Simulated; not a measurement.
**RPA@PBE0/cc-pVTZ run of NCO (nco radical)**

What is the electronic atomisation energy of NCO (nco radical) at RPA@PBE0/cc-pVTZ? 

Program for the calculation: unnamed code.

61 further runs of the same task are left out: 9 that didn't finish, 52 set aside as unsound or not needed.

### Step 1. Starting point

NCO: 3 atoms, total charge 0, spin state doublet. SMILES: `[N]=C=O`. The coordinates come from a PBE0-D4/def2-TZVP relaxation.

Bond lengths: N1–C2 1.222 Å, C2–O3 1.171 Å. Angles: N1–C2–O3 180.0°.

### Step 2. The energy at RPA@PBE0/cc-pVTZ

Contents of in.yaml:

```yaml
crystal:
  periodic: [false, false, false]
  atoms:
    - {symbol: "N", position_ang: [0.968200, 0.423100, 0.579200]}
    - {symbol: C, position_ang: [-0.013800, -0.006000, -0.008300]}
    - {symbol: O, position_ang: [-0.954400, -0.417100, -0.571000]}
basis:
  gaussian: {orbitals: cc-pVTZ}
magnetization: {spin_polarized: true, initial_magnetization: 1}
hamiltonian: {xc: {name: PBE0}}
correlation: {method: rpa, frozen_orbitals: {C: 1, "N": 1, O: 1}}
accuracy: high
```

Launch:

```console
$ dft run in.yaml --threads 1 --pin off --max-ram 3480MiB --events-out events.jsonl --progress --plain --runs-dir runs
```

Standard output:

```text
Warning: RAYON_NUM_THREADS=1 ignored (pool sized by the plan → 1); use --threads N
Functional definition: PBE0
  name "PBE0"
  parameter a = 0.25
  parameter kappa = 0.804
  parameter beta = 0.06672455060314922
  exchange = (1 - a)*pbe_x(kappa = kappa, mu = beta*pi^2/3) + a*exact_x
  correlation = pbe_c(beta = beta)
1344 factors; integrals over basis functions are off by at most 2.8e-9 eV
mean field evaluation 1: about -4566.0631 eV, gradient 2.4e1 eV
mean field evaluation 2: about -4566.2515 eV, gradient 2.4e1 eV
mean field evaluation 4: about -4568.0676 eV, gradient 5.1e0 eV
mean field evaluation 8: about -4568.1814 eV, gradient 1.8e-1 eV
mean field evaluation 16: about -4568.1817 eV, gradient 1.9e-4 eV
mean field evaluation 32: about -4568.1817 eV, gradient 5.7e-9 eV
mean field evaluation 64: about -4568.1817 eV, gradient 2.3e-10 eV
mean field evaluation 96: about -4568.1817 eV, gradient 1.4e-4 eV
mean field -4568.18171875 eV, -167.8775817391 hartree, gradient 2.3e-10 eV, S^2 0.764973; 4 other end points of the search recorded, 0 dependent functions left out
3 core orbitals not correlated: weight in the atoms' cores, before any rotation towards them, 1.000 or more for the frozen orbitals, at most 0.000 for the correlated occupied ones
reference -4548.89596082 eV, -167.1688432077 hartree; 8, 7 occupied and 79, 80 virtual orbitals, 1344 factors
Total energy: -4569.33368720 eV, -167.9199157989 hartree
```

Run time: 2.1 min. Hardware: 1 thread of Arm Neoverse V1, shared host; peak memory 0.27 GiB.

### Step 3. The C atom, same level

Contents of in.yaml:

```yaml
crystal:
  periodic: [false, false, false]
  atoms:
    - {symbol: C, position_ang: [0.000000, 0.000000, 0.000000]}
basis:
  gaussian: {orbitals: cc-pVTZ}
magnetization: {spin_polarized: true, initial_magnetization: 2}
accuracy: high
hamiltonian: {xc: {name: PBE0}}
correlation: {method: rpa, frozen_orbitals: {C: 1}}
```

Run the same way, it converges to -37.83204 Eh (log not shown).

### Step 4. The N atom, same level

Contents of in.yaml:

```yaml
basis:
  gaussian: {orbitals: cc-pVTZ}
crystal:
  periodic: [false, false, false]
  atoms:
    - {symbol: N, position_ang: [0.000000, 0.000000, 0.000000]}
hamiltonian: {xc: pbe0}
total_charge: 0
magnetization: {spin_polarized: true, initial_magnetization: 3}
accuracy: high
correlation: {method: rpa, frozen_orbitals: {"N": 1}}
```

Run the same way, it converges to -54.57579 Eh (log not shown).

### Step 5. The O atom

Contents of in.yaml:

```yaml
crystal:
  periodic: [false, false, false]
  atoms:
    - {symbol: O, position_ang: [0.000000, 0.000000, 0.000000]}
basis:
  gaussian:
    orbitals: cc-pVTZ
magnetization:
  spin_polarized: true
  initial_magnetization: 2
accuracy: high
correlation:
  method: rpa
  frozen_orbitals: {O: 1}
hamiltonian:
  xc: pbe0
```

Launch:

```console
$ dft run in.yaml --threads 1 --pin off --max-ram 3480MiB --events-out events.jsonl --progress --plain --runs-dir runs
```

Standard output (excerpt; [...] marks lines left out):

```text
Warning: RAYON_NUM_THREADS=1 ignored (pool sized by the plan → 1); use --threads N
[... 2 set-up lines as earlier in the session ...]
[...]
299 factors; integrals over basis functions are off by at most 2.4e-9 eV
[...]
mean field -2041.24223938 eV, -75.0142686934 hartree, gradient 7.2e-9 eV, S^2 2.003065; 0 other end points of the search recorded, 0 dependent functions left out
1 core orbitals not correlated: weight in the atoms' cores, before any rotation towards them, 1.000 or more for the frozen orbitals, at most 0.000 for the correlated occupied ones
reference -2035.65493578 eV, -74.8089390733 hartree; 4, 2 occupied and 25, 27 virtual orbitals, 299 factors
Total energy: -2042.20971105 eV, -75.0498226217 hartree
```

It took 0.52 s on 1 thread of Arm Neoverse V1, shared host.

### Step 6. Summary of results

Level: RPA@PBE0/cc-pVTZ, 3 core orbitals frozen.

```
                                   quantity          value
                     molecule: total energy  -167.91992 Eh
 molecule: RPA correlation energy (valence)     -751.1 mEh
molecule: ⟨S²⟩ of the reference determinant          0.765
                       C atom: total energy   -37.83204 Eh
   C atom: RPA correlation energy (valence)     -142.7 mEh
  C atom: ⟨S²⟩ of the reference determinant          2.003
                       N atom: total energy   -54.57579 Eh
   N atom: RPA correlation energy (valence)     -177.2 mEh
  N atom: ⟨S²⟩ of the reference determinant          3.752
                       O atom: total energy   -75.04982 Eh
   O atom: RPA correlation energy (valence)     -240.9 mEh
  O atom: ⟨S²⟩ of the reference determinant          2.003
              electronic atomisation energy      12.579 eV
```

**Reading.** Taking the molecule apart into free atoms costs 12.58 eV (1214 kJ/mol), before zero-point energy and without spin-orbit coupling.
